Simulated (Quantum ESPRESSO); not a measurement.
# MoSe (Pm-3m) in Quantum ESPRESSO: convergence with wavefunction cutoff

Aim: find how far wavefunction cutoff must go before the results for MoSe settle, at LDA. This setting moves, with any that are tied to it; all else stays.

Program: Quantum ESPRESSO 7.5. These are calculated values, not measurements. Logs are shortened: lines on timing, memory, paths and dates and some standing lists are left out, and cuts for length are marked.

### Step 1. Starting point

It takes space group Pm-3m (No. 221, cubic). The conventional cell has a = 3.500 Å, b = 3.500 Å, c = 3.500 Å, α = 90.00°, β = 90.00°, γ = 90.00°. Mo (site symmetry m-3m) is surrounded by 8 Se at 3.03 Å. Se (site symmetry m-3m) is surrounded by 8 Mo at 3.03 Å.

The cell was built by a generator and needn't be a form met in nature.

### Step 2. With wavefunction cutoff 18 Ry

pw.in reads:

```
&CONTROL
  calculation = 'scf'
  prefix = 'pwscf'
  outdir = './tmp'
  pseudo_dir = './pseudo'
  tprnfor = .true.
  tstress = .true.
  disk_io = 'nowf'
/
&SYSTEM
  ibrav = 0
  nat = 2
  ntyp = 2
  ecutwfc = 18
  ecutrho = 360
  nbnd = 16
  occupations = 'smearing'
  smearing = 'gaussian'
  degauss = 0.00367493
/
&ELECTRONS
  conv_thr = 4d-10
  electron_maxstep = 120
  mixing_beta = 0.5
/
ATOMIC_SPECIES
Mo    95.9500 mo_lda_v1.uspp.F.UPF
Se    78.9710 se_lda_v1.uspp.F.UPF
CELL_PARAMETERS angstrom
   3.5002295900    0.0000000000    0.0000000000
   0.0000000000    3.5002295900    0.0000000000
   0.0000000000    0.0000000000    3.5002295900
ATOMIC_POSITIONS crystal
Mo     0.0000000000    0.0000000000    0.0000000000
Se     0.5000000000    0.5000000000    0.5000000000
K_POINTS automatic
8 8 8 0 0 0
```

Potentials or basis: GBRV 1.5 LDA.

Launch:

```sh
> OMP_NUM_THREADS=1 pw.x -in pw.in > pw.out
```

pw.out:

```text
This program is part of the open-source Quantum ESPRESSO suite
     for quantum simulation of materials; please cite
[... 9 lines left out ...]
     --------------------
     sticks:   dense  smooth     PW     G-vecs:    dense   smooth      PW
     Sum        1245     241     89                33371     2945     619

     Using Slab Decomposition

     bravais-lattice index     =            0
     lattice parameter (alat)  =       6.6145  a.u.
     unit-cell volume          =     289.3918 (a.u.)^3
     number of atoms/cell      =            2
     number of atomic types    =            2
     number of electrons       =        20.00
     number of Kohn-Sham states=           16
     kinetic-energy cutoff     =      18.0000  Ry
     charge density cutoff     =     360.0000  Ry
     scf convergence threshold =      4.0E-10
     mixing beta               =       0.5000
     number of iterations used =            8  plain     mixing
     Exchange-correlation= SLA  PZ   NOGX NOGC
                           (   1   1   0   0   0   0   0)

     celldm(1)=   6.614475  celldm(2)=   0.000000  celldm(3)=   0.000000
     celldm(4)=   0.000000  celldm(5)=   0.000000  celldm(6)=   0.000000

     crystal axes: (cart. coord. in units of alat)
               a(1) = (   1.000000   0.000000   0.000000 )
               a(2) = (   0.000000   1.000000   0.000000 )
               a(3) = (   0.000000   0.000000   1.000000 )

     reciprocal axes: (cart. coord. in units 2 pi/alat)
               b(1) = (  1.000000  0.000000  0.000000 )
               b(2) = (  0.000000  1.000000  0.000000 )
               b(3) = (  0.000000  0.000000  1.000000 )

     PseudoPot. # 1 for Mo read from file:
     mo_lda_v1.uspp.F.UPF
     Pseudo is Ultrasoft + core correction, Zval = 14.0
     Generated by new atomic code, or converted to UPF format
     Using radial grid of  889 points,  6 beta functions with:
                l(1) =   0
                l(2) =   0
                l(3) =   1
[... 36 lines left out ...]
        k(    3) = (   0.0000000   0.0000000   0.2500000), wk =   0.0234375
        k(    4) = (   0.0000000   0.0000000   0.3750000), wk =   0.0234375
        k(    5) = (   0.0000000   0.0000000  -0.5000000), wk =   0.0117188
        k(    6) = (   0.0000000   0.1250000   0.1250000), wk =   0.0468750
[... 27 lines left out ...]
        k(   34) = (   0.3750000  -0.5000000  -0.5000000), wk =   0.0234375
        k(   35) = (  -0.5000000  -0.5000000  -0.5000000), wk =   0.0039062

     Dense  grid:    33371 G-vectors     FFT dimensions: (  40,  40,  40)

     Smooth grid:     2945 G-vectors     FFT dimensions: (  18,  18,  18)

     Initial potential from superposition of free atoms

     starting charge      19.9991, renormalised to      20.0000

     negative rho (up, down):  4.047E-05 0.000E+00
     Starting wfcs are   17 randomized atomic wfcs

     Self-consistent Calculation

     iteration #  1     ecut=    18.00 Ry     beta= 0.50
     Davidson diagonalization with overlap
     ethr =  1.00E-02,  avg # of iterations =  2.9

     Threshold (ethr) on eigenvalues was too large:
     Diagonalizing with lowered threshold

     Davidson diagonalization with overlap
     ethr =  1.19E-04,  avg # of iterations =  3.3

     total energy              =    -182.51490766 Ry
     estimated scf accuracy    <       0.02255282 Ry
[... 50 lines left out ...]
     iteration #  9     ecut=    18.00 Ry     beta= 0.50
     Davidson diagonalization with overlap
     ethr =  8.29E-12,  avg # of iterations =  1.3

     End of self-consistent calculation

          k = 0.0000 0.0000 0.0000 (   365 PWs)   bands (ev):

   -49.8951 -23.9343 -23.9343 -23.9343  -3.1988   9.1083   9.1083   9.6032
     9.6032   9.6032  11.6136  11.6136  11.6136  11.8321  19.6607  19.6607
[... 163 lines left out ...]
   -49.8820 -23.9997 -23.9997 -23.9872  -1.3202   6.0035   6.0035   6.3465
    11.6691  12.5993  12.6781  12.6781  13.8048  14.3166  15.4956  15.4956

          k =-0.5000-0.5000-0.5000 (   360 PWs)   bands (ev):

   -49.8812 -23.9985 -23.9985 -23.9985  -1.1919   5.9236   5.9236   5.9236
    12.6081  12.6081  13.9586  13.9586  13.9586  13.9860  13.9860  13.9860

     the Fermi energy is    11.2177 ev

!    total energy              =    -182.52322926 Ry
     estimated scf accuracy    <          1.2E-11 Ry
     smearing contrib. (-TS)   =      -0.00038841 Ry
     internal energy E=F+TS    =    -182.52284086 Ry

     The total energy is F=E-TS. E is the sum of the following terms:
     one-electron contribution =     -44.23544029 Ry
     hartree contribution      =      29.72028844 Ry
     xc contribution           =     -48.12240371 Ry
     ewald contribution        =    -119.88528529 Ry

     convergence has been achieved in   9 iterations

     Forces acting on atoms (cartesian axes, Ry/au):

     atom    1 type  1   force =     0.00000000    0.00000000    0.00000000
     atom    2 type  2   force =     0.00000000    0.00000000    0.00000000

     Total force =     0.000000     Total SCF correction =     0.000000

     Computing stress (Cartesian axis) and pressure

          total   stress  (Ry/bohr**3)                   (kbar)     P=     -338.37
  -0.00230018   0.00000000   0.00000000         -338.37        0.00        0.00
   0.00000000  -0.00230018   0.00000000            0.00     -338.37        0.00
   0.00000000   0.00000000  -0.00230018            0.00        0.00     -338.37

=------------------------------------------------------------------------------=
   JOB DONE.
=------------------------------------------------------------------------------=
```

Run time: 8.2 s. Hardware: 1 thread of Arm Neoverse V2, shared host; peak memory 0.14 GiB.

Results:

```
Free energy            : -2483.3550 eV
Pressure               : -33.8 GPa
Band gap on the k mesh : none (metal or under the smearing width)
```

### Step 3. With wavefunction cutoff 22 Ry

pw.in, as its differences from that of step 2:

```diff
@@ -13,3 +13,3 @@
   ntyp = 2
-  ecutwfc = 18
+  ecutwfc = 22
   ecutrho = 360
```

Potentials or basis: GBRV 1.5 LDA.

Launch:

```sh
> OMP_NUM_THREADS=1 pw.x -in pw.in > pw.out
```

It took 7.4 s on 1 thread of Arm Neoverse V2, shared host; peak memory 0.15 GiB.

Results:

- Free energy: -2483.4506 eV
- Pressure: -33.9 GPa
- Band gap on the k mesh: none (metal or under the smearing width)

### Step 4. With wavefunction cutoff 27 Ry

pw.in, as its differences from that of step 3:

```diff
@@ -13,3 +13,3 @@
   ntyp = 2
-  ecutwfc = 22
+  ecutwfc = 27
   ecutrho = 360
```

Launch:

```sh
> OMP_NUM_THREADS=1 pw.x -in pw.in > pw.out
```

It took 9.5 s on 1 thread of Arm Neoverse V2, shared host; peak memory 0.15 GiB.

What came out:

* Free energy: -2483.6111 eV
* Pressure: -34.0 GPa
* Band gap on the k mesh: none (metal or under the smearing width)

### Step 5. With wavefunction cutoff 31 Ry

pw.in, as its differences from that of step 4:

```diff
@@ -13,3 +13,3 @@
   ntyp = 2
-  ecutwfc = 27
+  ecutwfc = 31
   ecutrho = 360
```

Launch:

```sh
> OMP_NUM_THREADS=1 pw.x -in pw.in > pw.out
```

It took 11 s on 1 thread of Arm Neoverse V2, shared host; peak memory 0.15 GiB.

What came out:

```
Free energy            : -2483.6768 eV
Pressure               : -32.9 GPa
Band gap on the k mesh : none (metal or under the smearing width)
```

### Step 6. With wavefunction cutoff 36 Ry

pw.in, as its differences from that of step 5:

```diff
@@ -13,3 +13,3 @@
   ntyp = 2
-  ecutwfc = 31
+  ecutwfc = 36
   ecutrho = 360
```

Potentials or basis: GBRV 1.5 LDA.

Launch:

```sh
> OMP_NUM_THREADS=1 pw.x -in pw.in > pw.out
```

Wall time 11 s (1 thread of Arm Neoverse V2, shared host); peak memory 0.15 GiB.

It converged, with:

```yaml
Free_energy: -2483.6930 eV
Pressure: -32.3 GPa
Band_gap_on_the_k_mesh: none (metal or under the smearing width)
```

### Step 7. With wavefunction cutoff 40 Ry

pw.in, as its differences from that of step 6:

```diff
@@ -13,3 +13,3 @@
   ntyp = 2
-  ecutwfc = 36
+  ecutwfc = 40
   ecutrho = 360
```

Launch:

```sh
> OMP_NUM_THREADS=1 pw.x -in pw.in > pw.out
```

Wall time 13 s (1 thread of Arm Neoverse V2, shared host); peak memory 0.15 GiB.

Results (log left out):

```yaml
Free_energy: -2483.6950 eV
Pressure: -32.4 GPa
Band_gap_on_the_k_mesh: none (metal or under the smearing width)
```

### Step 8. With wavefunction cutoff 45 Ry

pw.in, as its differences from that of step 7:

```diff
@@ -13,3 +13,3 @@
   ntyp = 2
-  ecutwfc = 40
+  ecutwfc = 45
   ecutrho = 360
```

Launch:

```sh
> OMP_NUM_THREADS=1 pw.x -in pw.in > pw.out
```

Run time: 16 s. Hardware: 1 thread of Arm Neoverse V2, shared host; peak memory 0.15 GiB.

Results (log left out):

```yaml
Free_energy: -2483.7017 eV
Pressure: -32.4 GPa
Band_gap_on_the_k_mesh: none (metal or under the smearing width)
```

### Step 9. With wavefunction cutoff 54 Ry

pw.in, as its differences from that of step 8:

```diff
@@ -13,4 +13,4 @@
   ntyp = 2
-  ecutwfc = 45
-  ecutrho = 360
+  ecutwfc = 54
+  ecutrho = 432
   nbnd = 16
```

Potentials or basis: GBRV 1.5 LDA.

Launch:

```sh
> OMP_NUM_THREADS=1 pw.x -in pw.in > pw.out
```

Wall time 18 s (1 thread of Arm Neoverse V2, shared host); peak memory 0.2 GiB.

The run converged. Its results:

```
Free energy            : -2483.7108 eV
Pressure               : -32.3 GPa
Band gap on the k mesh : none (metal or under the smearing width)
```

### Step 10. With wavefunction cutoff 68 Ry

pw.in, as its differences from that of step 9:

```diff
@@ -13,4 +13,4 @@
   ntyp = 2
-  ecutwfc = 54
-  ecutrho = 432
+  ecutwfc = 68
+  ecutrho = 544
   nbnd = 16
```

Launch:

```sh
> OMP_NUM_THREADS=1 pw.x -in pw.in > pw.out
```

It took 29 s on 1 thread of Arm Neoverse V2, shared host; peak memory 0.27 GiB.

Results (log left out):

- Free energy: -2483.7128 eV
- Pressure: -32.3 GPa
- Band gap on the k mesh: none (metal or under the smearing width)

### Step 11. Summary

```
wavefunction cutoff  energy less the tightest run, at zero smearing (meV/atom)  pressure (GPa)  SCF cycles  CPU time (s)  peak memory (GiB)
              18 Ry                                                     178.85          -33.84           9           8.2               0.14
              22 Ry                                                     131.08          -33.94           8           7.4               0.15
              27 Ry                                                      50.81          -33.98           8           9.5               0.15
              31 Ry                                                      18.00          -32.93           9            11               0.15
              36 Ry                                                       9.90          -32.33           8            11               0.15
              40 Ry                                                       8.90          -32.36           8            13               0.15
              45 Ry                                                       5.54          -32.44           9            16               0.15
              54 Ry                                                       0.99          -32.31           9            18                0.2
              68 Ry                                                       0.00          -32.30           9            29               0.27
```

Against the tightest run, the energy stays within 1 meV/atom from 54 Ry on; the pressure stays within 0.1 GPa from 54 Ry on. The tightest run that finished is the yardstick and may itself not be fully converged.

Caveats: the pressure on the cell as given is tens of GPa.
